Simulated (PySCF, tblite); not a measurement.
# C₆H₁₂GeS: geometry, infrared bands and NMR shifts

What infrared bands and NMR shifts should C₆H₁₂GeS (`C=CC/[C]([GeH3])=C\SC`) show?

The runs use tblite 0.8.0 and PySCF 2.14.0, with density-fitted response routines of our own; the level of theory stands in each step. All values are computed, except where a source is named. Atoms are numbered from 0 throughout.

## Step 1: The molecule as given

20 atoms, charge 0, multiplicity 1; geometry from: force field or distance geometry start.

Bonds of the start (Å): C0–C1 1.32, C1–C2 1.52, C2–C3 1.50, C3–Ge4 1.94, C3–C5 1.34, C5–S6 1.81, S6–C7 1.83, C0–H8 1.09, C0–H9 1.09, C1–H10 1.08, C2–H11 1.12, C2–H12 1.10, Ge4–H13 1.54, Ge4–H14 1.55, Ge4–H15 1.55, C5–H16 1.08, C7–H17 1.10, C7–H18 1.11, C7–H19 1.11.

## Step 2: Geometry optimisation with GFN2-xTB

The job: settings as JSON, then the geometry in Å.

```
{"job": {"kind": "relax", "xc": "GFN2-xTB", "basis": "xTB"}, "charge": 0, "multiplicity": 1}
C     -2.259600     1.511400    -0.993600
C     -0.982300     1.702100    -0.709200
C     -0.323800     1.025400     0.486700
C     -0.230300    -0.456600     0.270000
Ge    -1.407900    -1.620700     1.287200
C      0.639900    -1.025400    -0.578700
S      1.812400    -0.065200    -1.563500
C      3.166000    -0.249600    -0.348100
H     -2.887900     0.864600    -0.382700
H     -2.711000     2.014200    -1.845000
H     -0.383800     2.356100    -1.323600
H     -0.934200     1.248900     1.394900
H      0.672200     1.459400     0.661500
H     -2.331500    -0.771700     2.183000
H     -2.273400    -2.435900     0.294400
H     -0.563600    -2.576600     2.167800
H      0.662000    -2.100400    -0.691900
H      2.864400     0.180000     0.623300
H      3.403300    -1.325900    -0.213000
H      4.064000     0.276700    -0.722500
```

On the command line:

```sh
$ OMP_NUM_THREADS=1 python probes_run.py task.json out
```

The driver reads the jobs from task.json and runs them one after another.

What it wrote:

```text
step      E/eV     max force
  0    -654.28011    1.092
  1    -654.34878    0.866
  2    -654.39040    0.387
  3    -654.40517    0.268
  4    -654.41781    0.254
  5    -654.42232    0.204
  6    -654.42549    0.148
  7    -654.42758    0.133
  8    -654.43006    0.133
  9    -654.43188    0.139
 10    -654.43334    0.099
 11    -654.43458    0.105
 12    -654.43583    0.109
 13    -654.43717    0.119
 14    -654.43843    0.108
 15    -654.43955    0.081
 16    -654.44070    0.088
 17    -654.44197    0.126
 18    -654.44327    0.140
 19    -654.44447    0.108
 20    -654.44551    0.068
 21    -654.44652    0.087
 22    -654.44767    0.098
 23    -654.44888    0.087
 24    -654.45010    0.105
 25    -654.45157    0.112
 26    -654.45357    0.136
 27    -654.45626    0.167
 28    -654.45952    0.139
 29    -654.46306    0.161
 30    -654.46692    0.176
 31    -654.47179    0.199
 32    -654.47820    0.222
 33    -654.48553    0.205
 34    -654.49459    0.238
 35    -654.50332    0.371
 36    -654.49589    0.992
 37    -654.52498    0.419
 38    -654.53673    0.306
 39    -654.57056    0.259
 40    -654.57796    0.267
 41    -654.59214    0.227
 42    -654.59836    0.150
 43    -654.60266    0.125
 44    -654.60600    0.141
 45    -654.61039    0.189
 46    -654.61595    0.170
 47    -654.62325    0.172
 48    -654.62929    0.207
 49    -654.63672    0.219
 50    -654.64434    0.217
 51    -654.65116    0.164
 52    -654.65647    0.256
 53    -654.66162    0.234
 54    -654.66754    0.164
 55    -654.67302    0.135
 56    -654.67580    0.136
 57    -654.67889    0.110
 58    -654.68094    0.093
 59    -654.68321    0.096
 60    -654.68566    0.111
 61    -654.68821    0.140
 62    -654.69037    0.140
 63    -654.69212    0.106
 64    -654.69388    0.097
 65    -654.69582    0.101
 66    -654.69804    0.080
 67    -654.69941    0.088
 68    -654.70078    0.081
 69    -654.70198    0.082
 70    -654.70313    0.071
 71    -654.70407    0.065
 72    -654.70484    0.063
 73    -654.70548    0.057
 74    -654.70607    0.058
 75    -654.70661    0.053
 76    -654.70712    0.056
 77    -654.70763    0.066
 78    -654.70816    0.046
 79    -654.70868    0.041
 80    -654.70914    0.048
 81    -654.70953    0.042
 82    -654.70992    0.045
 83    -654.71036    0.043
 84    -654.71096    0.069
 85    -654.71157    0.086
 86    -654.71218    0.079
 87    -654.71278    0.055
 88    -654.71343    0.058
 89    -654.71402    0.047
 90    -654.71439    0.043
 91    -654.71462    0.033
 92    -654.71487    0.041
 93    -654.71520    0.051
 94    -654.71560    0.057
 95    -654.71596    0.054
 96    -654.71631    0.060
 97    -654.71670    0.050
 98    -654.71742    0.062
 99    -654.71813    0.079
100    -654.71901    0.073
101    -654.71984    0.073
102    -654.72079    0.063
103    -654.72164    0.077
104    -654.72220    0.049
105    -654.72230    0.089
106    -654.72280    0.033
107    -654.72297    0.028
108    -654.72337    0.036
109    -654.72360    0.045
110    -654.72387    0.041
111    -654.72405    0.028
112    -654.72416    0.021
113    -654.72424    0.020
114    -654.72433    0.020
115    -654.72443    0.020
116    -654.72455    0.026
117    -654.72466    0.026
118    -654.72476    0.018
119    -654.72485    0.016
120    -654.72492    0.015
121    -654.72497    0.016
122    -654.72502    0.015
123    -654.72508    0.017
124    -654.72515    0.021
125    -654.72525    0.029
126    -654.72539    0.033
127    -654.72558    0.033
128    -654.72577    0.031
129    -654.72591    0.021
130    -654.72599    0.019
131    -654.72604    0.016
132    -654.72607    0.011
133    -654.72610    0.016
134    -654.72612    0.017
135    -654.72615    0.011
136    -654.72617    0.009
```

Along the way: (not every step is listed)

| step | energy from step 0 (eV) | largest force (eV/Å) |
| --- | --- | --- |
| 0 | 0.0000 | 1.0922 |
| 1 | -0.0687 | 0.8661 |
| 2 | -0.1103 | 0.3869 |
| 3 | -0.1251 | 0.2676 |
| 4 | -0.1377 | 0.2538 |
| 5 | -0.1422 | 0.2037 |
| 6 | -0.1454 | 0.1481 |
| 7 | -0.1475 | 0.1330 |
| 8 | -0.1499 | 0.1326 |
| 20 | -0.1654 | 0.0680 |
| 32 | -0.1981 | 0.2224 |
| 44 | -0.3259 | 0.1414 |
| 56 | -0.3957 | 0.1360 |
| 68 | -0.4207 | 0.0807 |
| 80 | -0.4290 | 0.0482 |
| 92 | -0.4348 | 0.0406 |
| 104 | -0.4421 | 0.0488 |
| 116 | -0.4444 | 0.0257 |
| 128 | -0.4457 | 0.0307 |
| 131 | -0.4459 | 0.0161 |
| 132 | -0.4460 | 0.0110 |
| 133 | -0.4460 | 0.0157 |
| 134 | -0.4460 | 0.0167 |
| 135 | -0.4460 | 0.0108 |
| 136 | -0.4461 | 0.0093 |

Distances of close pairs at the start and the end, largest changes first:

| bond | before (Å) | after (Å) | change (Å) |
| --- | --- | --- | --- |
| Ge4–H14 | 1.549 | 1.494 | -0.055 |
| Ge4–H15 | 1.550 | 1.496 | -0.054 |
| C5–S6 | 1.807 | 1.759 | -0.049 |
| Ge4–H13 | 1.542 | 1.496 | -0.046 |
| C1–C2 | 1.524 | 1.498 | -0.026 |
| C7–H18 | 1.110 | 1.087 | -0.024 |
| C2–H11 | 1.117 | 1.094 | -0.023 |
| C7–H19 | 1.106 | 1.085 | -0.021 |

The end geometry stands in the next job.

## Step 3: Harmonic vibrations with GFN2-xTB

The job: settings as JSON, then the geometry in Å.

```
{"job": {"kind": "ir", "xc": "GFN2-xTB", "basis": "xTB"}, "charge": 0, "multiplicity": 1}
C     -2.768528     1.455411    -0.862666
C     -1.449393     1.403538    -0.856156
C     -0.626402     1.260231     0.386916
C     -0.161424    -0.165288     0.486052
Ge    -1.480215    -1.495328     1.023081
C      1.073483    -0.538202     0.162315
S      2.344501     0.547073    -0.384823
C      3.733384    -0.621512    -0.443800
H     -3.338025     1.443451     0.054121
H     -3.334880     1.528097    -1.776009
H     -0.888510     1.415113    -1.781487
H     -1.234397     1.505938     1.262139
H      0.238483     1.927952     0.346681
H     -2.186049    -1.054065     2.266013
H     -2.528518    -1.727566    -0.016247
H     -0.809666    -2.804767     1.294296
H      1.386037    -1.570933     0.216586
H      3.898016    -1.044362     0.543258
H      3.523306    -1.402290    -1.169580
H      4.603649    -0.051811    -0.753724
```

What it wrote:

```text
mode    cm-1     km/mol
  1      22.6      0.17
  2      43.5      3.38
  3      58.6      0.24
  4      89.7      0.23
  5     108.0      0.43
  6     127.4      0.14
  7     153.2      0.31
  8     202.6      0.46
  9     214.3      1.81
 10     261.2      7.88
 11     292.4      6.48
 12     422.3      2.58
 13     436.9      5.17
 14     515.3     84.84
 15     539.9     87.77
 16     628.7      4.50
 17     691.1      2.86
 18     734.5      7.90
 19     772.9    161.51
 20     778.3    268.76
 21     788.9     99.82
 22     843.5    112.16
 23     869.1    110.19
 24     890.8     11.85
 25     913.8      6.48
 26     942.5      1.14
 27     957.9     13.67
 28     979.4      2.80
 29    1016.2     13.94
 30    1039.9     27.33
 31    1118.5     11.73
 32    1195.8      8.26
 33    1245.2     37.31
 34    1263.2      7.60
 35    1291.3      6.96
 36    1318.7      0.99
 37    1408.7      2.66
 38    1449.0     10.94
 39    1453.4      6.07
 40    1457.5      3.31
 41    1623.6    116.44
 42    1709.3     19.95
 43    1979.6    184.53
 44    2064.1    427.96
 45    2070.1    435.36
 46    2945.3     28.75
 47    2955.5     39.46
 48    3024.6      6.09
 49    3030.5      9.56
 50    3044.8     15.10
 51    3058.5     24.46
 52    3060.7      6.32
 53    3081.0     29.50
 54    3116.9     49.48
```

The strongest bands and the atoms that carry them (share of the mass-weighted mode):

| cm⁻¹ | km/mol | atoms |
| --- | --- | --- |
| 773 | 161.5 | H16 23 %, C5 21 %, H15 17 %, H13 14 % |
| 778 | 268.8 | H16 39 %, H15 18 %, H13 15 %, H14 14 % |
| 844 | 112.2 | H15 49 %, H13 33 %, H14 17 % |
| 869 | 110.2 | H14 50 %, H13 33 %, H15 15 % |
| 1624 | 116.4 | C3 54 %, C5 42 % |
| 1980 | 184.5 | H15 38 %, H13 36 %, H14 26 % |
| 2064 | 428.0 | H13 54 %, H14 41 % |
| 2070 | 435.4 | H15 57 %, H14 32 % |

## Step 4: NMR shieldings: PBE0/pcSseg-1

The job, as its differences from that of step 3:

```diff
@@ -1,2 +1,2 @@
-{"job": {"kind": "ir", "xc": "GFN2-xTB", "basis": "xTB"}, "charge": 0, "multiplicity": 1}
+{"job": {"kind": "nmr", "xc": "PBE0", "basis": "pcSseg-1"}, "charge": 0, "multiplicity": 1}
 C     -2.768528     1.455411    -0.862666
```

With the program's defaults for keys left out, this is: GIAO PBE0/pcSseg-1 NMR shielding, non-relativistic, gas phase.

What it wrote:

```text
coarse grid: 74480 points
cycle   1  E = -2709.9621590673  dE =  1.571e-01  |g| = 9.002e-01  |ddm| = 4.182e+00
cycle   2  E = -2709.9449774161  dE =  1.718e-02  |g| = 8.934e-01  |ddm| = 1.007e+00
cycle   3  E = -2710.0316051780  dE = -8.663e-02  |g| = 1.287e-01  |ddm| = 6.403e-01
cycle   4  E = -2710.0337778977  dE = -2.173e-03  |g| = 8.067e-02  |ddm| = 1.854e-01
cycle   5  E = -2710.0354025333  dE = -1.625e-03  |g| = 9.423e-03  |ddm| = 8.123e-02
cycle   6  E = -2710.0354203370  dE = -1.780e-05  |g| = 3.856e-03  |ddm| = 1.279e-02
cycle   7  E = -2710.0354240302  dE = -3.693e-06  |g| = 9.291e-04  |ddm| = 4.774e-03
final grid: 156496 points
cycle   8  E = -2710.0354564529  dE =  1.259e-07  |g| = 1.291e-03  |ddm| = 3.455e-03
cycle   9  E = -2710.0354558810  dE =  5.720e-07  |g| = 1.980e-03  |ddm| = 3.112e-03
cycle  10  E = -2710.0354568693  dE = -9.884e-07  |g| = 1.143e-04  |ddm| = 1.858e-03
cycle  11  E = -2710.0354568720  dE = -2.703e-09  |g| = 2.944e-05  |ddm| = 1.340e-04
cycle  12  E = -2710.0354568722  dE = -1.965e-10  |g| = 8.858e-06  |ddm| = 3.565e-05
converged SCF energy = -2710.0354568722

GIAO shielding tensors (ppm)
atom      isotropic    diamagn.    paramagn.     s11        s22        s33       span
  0 C       63.662     253.688    -190.026    -48.202     82.112    157.074    205.276
  1 C       44.122     257.474    -213.352    -80.217     51.259    161.324    241.541
  2 C      142.227     246.536    -104.308    123.624    146.980    156.077     32.453
  3 C       53.493     263.345    -209.852    -44.537     48.454    156.562    201.099
  4 Ge    1558.868    2756.033   -1197.166   1438.147   1550.715   1687.741    249.594
  5 C       40.726     259.688    -218.962    -54.504     67.372    109.309    163.813
  6 S      483.574    1059.233    -575.659    288.481    471.988    690.254    401.773
  7 C      165.876     251.277     -85.400    146.585    163.366    187.678     41.092
  8 H       26.393      31.301      -4.908     22.070     26.163     30.946      8.876
  9 H       26.345      28.995      -2.650     23.227     25.495     30.314      7.087
 10 H       25.703      32.422      -6.719     22.104     25.346     29.658      7.553
 11 H       28.925      32.711      -3.787     26.009     27.610     33.155      7.146
 12 H       28.246      31.980      -3.734     23.794     29.211     31.733      7.939
 13 H       28.034      30.205      -2.171     21.564     23.073     39.466     17.902
 14 H       27.624      30.229      -2.604     20.723     23.789     38.362     17.639
 15 H       28.190      30.200      -2.010     21.321     23.901     39.347     18.026
 16 H       25.744      36.388     -10.644     20.807     24.358     32.068     11.261
 17 H       29.319      29.837      -0.518     24.086     27.567     36.303     12.216
 18 H       29.232      30.381      -1.149     24.047     27.557     36.092     12.045
 19 H       29.676      28.301       1.375     24.685     26.599     37.742     13.057
```

It took 58 s on 1 thread of Arm Neoverse V1, shared host; peak memory 1.1 GiB.

The references, computed at this level on geometries of the same kind, shield at (ppm): 1H TMS 31.72, 13C TMS 186.9, 33S CS2 504, 73Ge GeMe4 1331. Their shielding less the atom's gives the shift. The references are single molecules in the gas phase. Atoms listed in one row are averaged.

| atoms | environment | σ (ppm) | δ (ppm) |
| --- | --- | --- | --- |
| C5 | alkene CH | 40.7 | 146.2 |
| C1 | alkene CH | 44.1 | 142.8 |
| C3 | fully substituted alkene carbon | 53.5 | 133.4 |
| C0 | terminal =CH2 carbon | 63.7 | 123.3 |
| C2 | allylic sp3 CH2 | 142.2 | 44.7 |
| C7 | methyl carbon bonded to S | 165.9 | 21.0 |
| H10 | hydrogen on an alkene CH | 25.70 | 6.01 |
| H16 | hydrogen on an alkene CH | 25.74 | 5.97 |
| H9 | hydrogen on a terminal =CH2 carbon | 26.35 | 5.37 |
| H8 | hydrogen on a terminal =CH2 carbon | 26.39 | 5.32 |
| H13, H14, H15 | hydrogen on a germanium bonded to C | 27.95 | 3.77 |
| H11, H12 | hydrogen on an allylic sp3 CH2 | 28.59 | 3.13 |
| H17, H18, H19 | hydrogen on a methyl carbon bonded to S | 29.41 | 2.31 |
| Ge4 | germanium bonded to C, 3 H | 1559 | -228 |
| S6 | sulfide sulfur | 484 | 20 |

The run also stored atomic charges by several schemes (e):

| atoms | Mulliken | IAO | Hirshfeld | ESP fit |
| --- | --- | --- | --- | --- |
| C0 | -0.15 | -0.33 | -0.10 | -0.56 |
| C1 | -0.21 | -0.12 | -0.04 | 0.03 |
| C2 | -0.13 | -0.26 | -0.08 | -0.21 |
| C3 | -0.50 | -0.24 | -0.09 | -0.15 |
| Ge4 | 0.38 | 0.48 | 0.29 | 0.20 |
| C5 | -0.18 | -0.26 | -0.08 | -0.12 |
| S6 | 0.02 | 0.15 | 0.03 | -0.08 |
| C7 | -0.38 | -0.50 | -0.11 | -0.51 |

Mayer bond orders: C0–C1 1.97, C1–C2 1.01, C2–C3 1.03, C3–Ge4 0.85, C3–C5 1.80, C5–S6 1.04, S6–C7 1.00.

## Step 5: What came out

| quantity | value |
| --- | --- |
| strongest single infrared mode (GFN2-xTB) | 2070 cm⁻¹, 435 km/mol |
| zero-point energy (GFN2-xTB) | 94.8 kcal/mol |
| 13C shifts against TMS (PBE0/pcSseg-1) | 146.2, 142.8, 133.4, 123.3, 44.7, 21.0 ppm |
| 1H shifts against TMS (PBE0/pcSseg-1, means over atoms taken as alike) | 6.01, 5.97, 5.37, 5.32, 3.77, 3.13, 2.31 ppm |
| 73Ge shifts against GeMe4 (PBE0/pcSseg-1) | -228 ppm |
| 33S shifts against CS2 (PBE0/pcSseg-1) | 20 ppm |

**Reading.** Relaxing lowered the energy by 0.446 eV in 136 steps; the close pair that moved most is Ge4–H14, from 1.549 to 1.494 Å. No mode is imaginary among the 54: a minimum at this level. The strongest single mode, at 2070 cm⁻¹, moves mainly H15 and H14. GFN2-xTB is a fitted tight-binding method: band positions and strengths are rough. Its intensities can rank the bands wrongly. At PBE0/pcSseg-1: The largest span, 402 ppm, is at S6, where the paramagnetic term is -576 ppm. Spin-orbit coupling is left out, which matters for shieldings and couplings at and beside the heavy atoms.
